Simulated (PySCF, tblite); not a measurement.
**C5H11BFP: geometry, infrared bands and NMR shifts**

Wanted: the infrared bands and NMR shifts of C5H11BFP (`C=C/C=C/[C@@H](F)[BH2-][PH3+]`), by calculation.

Computed with tblite 0.8.0 and PySCF 2.14.0, with density-fitted response routines of our own, on a single molecule in the gas phase. Atoms count from 0, in the outputs and in this text.

### Step 1. The molecule as given

19 atoms, charge 0, multiplicity 1; geometry from: force field or distance geometry start.

Bonds of the start (Å): C0–C1 1.34, C1–C2 1.46, C2–C3 1.34, C3–C4 1.50, C4–F5 1.38, C4–B6 1.60, B6–P7 1.89, C0–H8 1.08, C0–H9 1.07, C1–H10 1.09, C2–H11 1.09, C3–H12 1.10, C4–H13 1.12, B6–H14 1.20, B6–H15 1.21, P7–H16 1.41, P7–H17 1.41, P7–H18 1.41.

### Step 2. Optimising the geometry with GFN2-xTB

What the job is given:

```
{"job": {"kind": "relax", "xc": "GFN2-xTB", "basis": "xTB"}, "charge": 0, "multiplicity": 1}
C      4.071600    -0.347500    -0.837600
C      3.026600     0.089500    -0.125500
C      1.659300    -0.279600    -0.469600
C      0.615200     0.164100     0.243600
C     -0.792900    -0.215900    -0.115100
F     -0.947200    -1.588500    -0.043100
B     -1.864600     0.499000     0.840800
P     -3.623400     0.134700     0.255500
H      3.921700    -0.975600    -1.706100
H      5.066900    -0.068800    -0.552400
H      3.217400     0.709600     0.746600
H      1.467700    -0.906400    -1.338000
H      0.793500     0.789000     1.126500
H     -0.983000     0.108100    -1.170600
H     -1.699800     1.684800     0.841400
H     -1.740200     0.091100     1.970500
H     -3.880100    -1.248300     0.352100
H     -4.548400     0.826500     1.055400
H     -3.769900     0.543500    -1.082100
```

Command:

```
$ OMP_NUM_THREADS=1 python probes_run.py task.json out
```

This one command runs all jobs of the session in turn.

Log:

```text
step      E/eV     max force
  0    -672.42874    1.311
  1    -672.54614    0.869
  2    -672.68725    0.808
  3    -672.75584    0.733
  4    -672.81044    0.460
  5    -672.82992    0.268
  6    -672.83870    0.261
  7    -672.84790    0.278
  8    -672.85720    0.215
  9    -672.86530    0.202
 10    -672.87202    0.239
 11    -672.87708    0.173
 12    -672.87996    0.125
 13    -672.88153    0.110
 14    -672.88304    0.098
 15    -672.88494    0.119
 16    -672.88687    0.110
 17    -672.88848    0.079
 18    -672.88971    0.102
 19    -672.89069    0.094
 20    -672.89156    0.061
 21    -672.89240    0.063
 22    -672.89337    0.075
 23    -672.89469    0.116
 24    -672.89634    0.130
 25    -672.89796    0.092
 26    -672.89925    0.090
 27    -672.90038    0.096
 28    -672.90173    0.119
 29    -672.90354    0.121
 30    -672.90583    0.172
 31    -672.90831    0.179
 32    -672.91064    0.143
 33    -672.91280    0.115
 34    -672.91493    0.116
 35    -672.91713    0.134
 36    -672.91956    0.126
 37    -672.92229    0.135
 38    -672.92524    0.134
 39    -672.92836    0.141
 40    -672.93158    0.157
 41    -672.93481    0.138
 42    -672.93808    0.151
 43    -672.94128    0.131
 44    -672.94417    0.124
 45    -672.94661    0.132
 46    -672.94846    0.123
 47    -672.94981    0.103
 48    -672.95093    0.079
 49    -672.95175    0.095
 50    -672.95272    0.116
 51    -672.95366    0.088
 52    -672.95576    0.115
 53    -672.95721    0.142
 54    -672.96094    0.161
 55    -672.96429    0.187
 56    -672.96806    0.218
 57    -672.97200    0.214
 58    -672.97725    0.255
 59    -672.98387    0.275
 60    -672.99012    0.233
 61    -672.99263    0.222
 62    -672.99755    0.170
 63    -673.00019    0.134
 64    -673.00534    0.133
 65    -673.00892    0.137
 66    -673.01246    0.123
 67    -673.01488    0.097
 68    -673.01695    0.084
 69    -673.01852    0.110
 70    -673.01992    0.093
 71    -673.02122    0.083
 72    -673.02250    0.084
 73    -673.02367    0.089
 74    -673.02535    0.111
 75    -673.02704    0.108
 76    -673.02863    0.089
 77    -673.02983    0.077
 78    -673.03075    0.072
 79    -673.03155    0.064
 80    -673.03227    0.054
 81    -673.03286    0.051
 82    -673.03339    0.066
 83    -673.03391    0.069
 84    -673.03452    0.062
 85    -673.03528    0.051
 86    -673.03604    0.059
 87    -673.03700    0.068
 88    -673.03803    0.078
 89    -673.03913    0.079
 90    -673.04031    0.071
 91    -673.04169    0.084
 92    -673.04334    0.086
 93    -673.04526    0.094
 94    -673.04746    0.104
 95    -673.04964    0.101
 96    -673.05151    0.151
 97    -673.05349    0.114
 98    -673.05548    0.092
 99    -673.05760    0.113
100    -673.05913    0.098
101    -673.06185    0.107
102    -673.06396    0.103
103    -673.06552    0.099
104    -673.06708    0.094
105    -673.06876    0.098
106    -673.07140    0.106
107    -673.07410    0.153
108    -673.07757    0.191
109    -673.08159    0.158
110    -673.08594    0.193
111    -673.08823    0.196
112    -673.09331    0.167
113    -673.09693    0.163
114    -673.10215    0.117
115    -673.10781    0.250
116    -673.11312    0.311
117    -673.11861    0.163
118    -673.12314    0.125
119    -673.12451    0.147
120    -673.12744    0.108
121    -673.12909    0.104
122    -673.13139    0.087
123    -673.13481    0.126
124    -673.13736    0.140
125    -673.14049    0.116
126    -673.14229    0.113
127    -673.14382    0.137
128    -673.14612    0.130
129    -673.15039    0.119
130    -673.15406    0.124
131    -673.15590    0.128
132    -673.15808    0.109
133    -673.16059    0.113
134    -673.16226    0.106
135    -673.16380    0.090
136    -673.16499    0.101
137    -673.16589    0.094
138    -673.16686    0.069
139    -673.16807    0.072
140    -673.16957    0.094
141    -673.17142    0.133
142    -673.17343    0.117
143    -673.17538    0.080
144    -673.17715    0.094
145    -673.17885    0.083
146    -673.18042    0.106
147    -673.18174    0.078
148    -673.18266    0.089
149    -673.18355    0.068
150    -673.18425    0.054
151    -673.18481    0.051
152    -673.18546    0.054
153    -673.18628    0.075
154    -673.18730    0.086
155    -673.18827    0.080
156    -673.18894    0.059
157    -673.18935    0.051
158    -673.18972    0.053
159    -673.19012    0.067
160    -673.19054    0.068
161    -673.19093    0.041
162    -673.19123    0.046
163    -673.19149    0.029
164    -673.19167    0.028
165    -673.19179    0.027
166    -673.19190    0.024
167    -673.19202    0.028
168    -673.19212    0.023
169    -673.19221    0.018
170    -673.19229    0.018
171    -673.19238    0.024
172    -673.19250    0.029
173    -673.19265    0.031
174    -673.19281    0.027
175    -673.19296    0.022
176    -673.19307    0.020
177    -673.19315    0.017
178    -673.19320    0.015
179    -673.19325    0.014
180    -673.19330    0.014
181    -673.19335    0.015
182    -673.19341    0.013
183    -673.19347    0.012
184    -673.19352    0.015
185    -673.19357    0.016
186    -673.19361    0.017
187    -673.19364    0.015
188    -673.19368    0.018
189    -673.19372    0.017
190    -673.19376    0.014
191    -673.19379    0.011
192    -673.19381    0.010
193    -673.19384    0.010
194    -673.19386    0.011
195    -673.19388    0.012
196    -673.19390    0.012
197    -673.19391    0.007
```

The steps of the relaxation: (not every step is listed)

```csv
step,energy from step 0 (eV),largest force (eV/Å)
0,0.0000,1.3112
1,-0.1174,0.8691
2,-0.2585,0.8075
3,-0.3271,0.7327
4,-0.3817,0.4597
5,-0.4012,0.2675
6,-0.4100,0.2607
7,-0.4192,0.2776
8,-0.4285,0.2146
26,-0.4705,0.0896
44,-0.5154,0.1237
62,-0.5688,0.1702
80,-0.6035,0.0538
98,-0.6267,0.0924
116,-0.6844,0.3106
134,-0.7335,0.1064
152,-0.7567,0.0544
170,-0.7636,0.0185
188,-0.7649,0.0183
192,-0.7651,0.0105
193,-0.7651,0.0099
194,-0.7651,0.0109
195,-0.7651,0.0121
196,-0.7652,0.0115
197,-0.7652,0.0073
```

Close pairs (by a distance rule), those that changed most:

```csv
bond,before (Å),after (Å),change (Å)
C4–B6,1.604,1.661,+0.056
C4–F5,1.383,1.424,+0.041
B6–P7,1.889,1.925,+0.036
P7–H16,1.410,1.376,-0.034
P7–H18,1.406,1.376,-0.030
C4–H13,1.120,1.094,-0.026
C3–C4,1.502,1.480,-0.022
B6–H15,1.208,1.188,-0.020
```

The end geometry stands in the next job.

### Step 3. Infrared spectrum with GFN2-xTB

What the job is given:

```
{"job": {"kind": "ir", "xc": "GFN2-xTB", "basis": "xTB"}, "charge": 0, "multiplicity": 1}
C      3.243026    -1.384138    -0.416608
C      2.550613    -0.329215     0.002222
C      1.213277    -0.016640    -0.440649
C      0.524109     1.046221    -0.018730
C     -0.873982     1.371980    -0.377684
F     -1.284079     0.564158    -1.476011
B     -1.936891     1.019089     0.848383
P     -2.374444    -0.784690     0.336783
H      2.835558    -2.077832    -1.134295
H      4.238576    -1.591782    -0.064008
H      2.984012     0.352972     0.722763
H      0.777950    -0.690307    -1.168352
H      0.958117     1.731521     0.697218
H     -0.947490     2.402118    -0.739453
H     -2.942770     1.650918     0.803232
H     -1.443847     0.985924     1.928542
H     -1.326808    -1.630867     0.052757
H     -3.060613    -1.604827     1.218717
H     -3.144117    -1.005352    -0.782289
```

Log:

```text
mode    cm-1     km/mol
  1      39.1      4.66
  2      70.6      2.78
  3     133.8      0.27
  4     160.8      3.16
  5     164.4      9.15
  6     189.4     34.39
  7     263.4      3.26
  8     290.8      6.16
  9     318.3      2.32
 10     372.0      1.74
 11     407.1      0.23
 12     467.0      0.96
 13     494.1      2.62
 14     591.6      3.03
 15     618.0      2.01
 16     662.6      5.19
 17     752.2      6.37
 18     766.2      4.70
 19     805.6     11.62
 20     874.4     14.80
 21     898.9     15.65
 22     910.3     22.41
 23     954.1      6.39
 24     971.9    222.02
 25     980.2      9.10
 26    1031.9     27.83
 27    1050.0     33.18
 28    1081.8     28.14
 29    1102.8     26.78
 30    1109.5     24.99
 31    1142.3     48.61
 32    1181.6      1.71
 33    1193.8     37.27
 34    1227.2      4.72
 35    1262.1      5.25
 36    1288.7      0.71
 37    1302.8      0.16
 38    1416.4      0.84
 39    1666.4      8.34
 40    1668.9     60.03
 41    2353.8    165.24
 42    2422.8     99.53
 43    2436.6    101.09
 44    2471.9    175.87
 45    2483.3    114.10
 46    2928.8     56.79
 47    3047.2      1.07
 48    3054.7     25.83
 49    3066.6     76.44
 50    3096.8     28.64
 51    3127.3     59.09
```

Which atoms move in the most intense modes:

```csv
cm⁻¹,km/mol,atoms
972,222.0,"H14 25 %, H15 24 %, B6 17 %"
1669,60.0,"C3 47 %, C2 46 %"
2354,165.2,H17 95 %
2423,99.5,"H16 61 %, H18 34 %"
2437,101.1,"H18 61 %, H16 34 %"
2472,175.9,H14 89 %
2483,114.1,H15 91 %
3067,76.4,"H12 70 %, H11 15 %"
```

### Step 4. Shielding tensors: PBE0/pcSseg-1

The job, as its differences from that of step 3:

```diff
@@ -1,2 +1,2 @@
-{"job": {"kind": "ir", "xc": "GFN2-xTB", "basis": "xTB"}, "charge": 0, "multiplicity": 1}
+{"job": {"kind": "nmr", "xc": "PBE0", "basis": "pcSseg-1"}, "charge": 0, "multiplicity": 1}
 C      3.243026    -1.384138    -0.416608
```

Level: GIAO PBE0/pcSseg-1 NMR shielding, non-relativistic, gas phase.

Log:

```text
coarse grid: 16048 points
cycle   1  E = -662.4418689525  dE =  8.813e-01  |g| = 5.723e-01  |ddm| = 3.844e+00
cycle   2  E = -662.4322025679  dE =  9.666e-03  |g| = 6.790e-01  |ddm| = 1.280e+00
cycle   3  E = -662.5197733802  dE = -8.757e-02  |g| = 1.125e-01  |ddm| = 6.880e-01
cycle   4  E = -662.5220851624  dE = -2.312e-03  |g| = 3.641e-02  |ddm| = 1.360e-01
cycle   5  E = -662.5223719395  dE = -2.868e-04  |g| = 1.454e-02  |ddm| = 4.467e-02
cycle   6  E = -662.5224236012  dE = -5.166e-05  |g| = 3.613e-03  |ddm| = 1.596e-02
cycle   7  E = -662.5224267969  dE = -3.196e-06  |g| = 6.250e-04  |ddm| = 3.643e-03
final grid: 149872 points
cycle   8  E = -662.5774632608  dE = -5.186e-05  |g| = 8.116e-03  |ddm| = 4.188e-02
cycle   9  E = -662.5774588436  dE =  4.417e-06  |g| = 9.748e-03  |ddm| = 1.669e-02
cycle  10  E = -662.5774802017  dE = -2.136e-05  |g| = 1.654e-03  |ddm| = 8.875e-03
cycle  11  E = -662.5774806684  dE = -4.667e-07  |g| = 3.009e-04  |ddm| = 1.569e-03
cycle  12  E = -662.5774806838  dE = -1.543e-08  |g| = 1.549e-04  |ddm| = 3.537e-04
cycle  13  E = -662.5774806898  dE = -5.927e-09  |g| = 2.984e-05  |ddm| = 1.605e-04
cycle  14  E = -662.5774806900  dE = -2.233e-10  |g| = 9.533e-06  |ddm| = 4.411e-05
converged SCF energy = -662.5774806900

GIAO shielding tensors (ppm)
atom      isotropic    diamagn.    paramagn.     s11        s22        s33       span
  0 C       66.986     253.064    -186.078    -38.391     79.120    160.231    198.622
  1 C       41.285     253.640    -212.354    -72.938     46.089    150.705    223.643
  2 C       58.979     255.692    -196.713    -36.365     59.808    153.494    189.859
  3 C       36.857     258.540    -221.683    -67.457     42.639    135.388    202.846
  4 C       89.472     244.744    -155.272     46.214     72.536    149.666    103.452
  5 F      378.020     479.763    -101.743    342.494    361.739    429.827     87.333
  6 B      138.405     190.920     -52.515    122.518    138.160    154.537     32.019
  7 P      492.112     967.518    -475.406    460.463    488.300    527.571     67.108
  8 H       26.346      31.632      -5.286     23.431     25.403     30.205      6.774
  9 H       26.488      27.348      -0.860     24.166     25.465     29.831      5.665
 10 H       25.133      30.680      -5.547     22.728     23.947     28.724      5.996
 11 H       25.486      35.482      -9.996     21.291     23.798     31.370     10.079
 12 H       25.563      33.493      -7.930     23.120     25.170     28.398      5.278
 13 H       25.998      29.840      -3.843     23.405     24.727     29.860      6.455
 14 H       29.515      30.161      -0.646     26.369     28.563     33.614      7.245
 15 H       30.372      29.420       0.951     26.939     29.520     34.656      7.716
 16 H       27.807      31.986      -4.180     22.741     26.677     34.002     11.261
 17 H       28.464      28.569      -0.105     24.077     24.730     36.584     12.507
 18 H       28.040      29.848      -1.808     23.179     25.564     35.376     12.197
```

Run time: 67 s. Hardware: 1 thread of Arm Neoverse N1, shared host; peak memory 0.87 GiB.

Shifts follow as δ = σ(reference) − σ, with reference shieldings (ppm) from runs at the same level and on the same kind of geometry: 1H TMS 31.72, 13C TMS 186.9, 19F CFCl3 170.9, 31P H3PO4 318.4, 11B BF3·OEt2 100.1. The references are single molecules in the gas phase, so shifts against H2O, NH3, PH3, H3PO4 or CFCl3 are not on the usual liquid scales and can be off by tens of ppm. Atoms listed in one row are averaged.

```csv
atoms,environment,σ (ppm),δ (ppm),δ scaled to CDCl3
C3,alkene CH,36.9,150.1,144.6
C1,alkene CH,41.3,145.6,140.2
C2,alkene CH,59.0,127.9,123.0
C0,terminal =CH2 carbon,67.0,119.9,115.1
C4,allylic sp3 CH bonded to B and F,89.5,97.5,93.2
H10,hydrogen on an alkene CH,25.13,6.58,6.31
H11,hydrogen on an alkene CH,25.49,6.23,5.98
H12,hydrogen on an alkene CH,25.56,6.15,5.91
H13,hydrogen on an allylic sp3 CH bonded to B and F,26.00,5.72,5.50
H8,hydrogen on a terminal =CH2 carbon,26.35,5.37,5.17
H9,hydrogen on a terminal =CH2 carbon,26.49,5.23,5.04
"H16, H17, H18",hydrogen on a phosphorus bonded to B,28.10,3.61,–
H14,"hydrogen on a boron bonded to C, P",29.52,2.20,–
H15,"hydrogen on a boron bonded to C, P",30.37,1.35,–
F5,fluorine on an sp3 carbon,378.0,-207.1,–
B6,"boron bonded to C, P, 2 H",138.4,-38.3,–
P7,"phosphorus bonded to B, 3 H",492.1,-173.7,–
```

The scaled column applies a straight-line fit of computed shieldings to shifts measured in CDCl3, and one for carbons that bear F (root-mean-square error 0.16 ppm for H, 1.9 ppm for C).

The run also stored atomic charges by several schemes (e):

```csv
atoms,Mulliken,IAO,Hirshfeld,ESP fit
C0,-0.15,-0.33,-0.11,-0.48
C1,-0.18,-0.13,-0.05,-0.09
C2,-0.12,-0.18,-0.07,-0.09
C3,-0.18,-0.14,-0.05,-0.34
C4,0.08,0.06,0.00,0.21
F5,-0.38,-0.36,-0.10,-0.29
B6,-0.21,-0.47,-0.10,-0.08
P7,0.14,0.62,0.30,0.34
```

Mayer bond orders: C0–C1 1.90, C1–C2 1.10, C2–C3 1.76, C3–C4 1.07, C4–F5 0.77, C4–B6 0.86, B6–P7 0.76.

### Step 5. Summary of results

| quantity | value |
| --- | --- |
| strongest single infrared mode (GFN2-xTB) | 972 cm⁻¹, 222 km/mol |
| zero-point energy (GFN2-xTB) | 89.2 kcal/mol |
| 13C shifts against TMS (PBE0/pcSseg-1) | 150.1, 145.6, 127.9, 119.9, 97.5 ppm |
| 1H shifts against TMS (PBE0/pcSseg-1, means over atoms taken as alike) | 6.58, 6.23, 6.15, 5.72, 5.37, 5.23, 3.61, 2.20, 1.35 ppm |
| 19F shifts against CFCl3 (PBE0/pcSseg-1) | -207.1 ppm |
| 11B shifts against BF3·OEt2 (PBE0/pcSseg-1) | -38.3 ppm |
| 31P shifts against H3PO4 (PBE0/pcSseg-1) | -173.7 ppm |

**Reading.** Over 197 steps the energy fell by 0.765 eV; of the close pairs, C4–B6 changed most, 1.604 to 1.661 Å. No mode is imaginary among the 51: a minimum at this level. The strongest single mode, at 972 cm⁻¹, is spread over several atoms, H14, H15, B6 among them. GFN2-xTB is a fitted tight-binding method: band positions and strengths are rough. Its intensities can rank the bands wrongly. At PBE0/pcSseg-1: The largest span, 224 ppm, is at C1, where the paramagnetic term is -212 ppm.
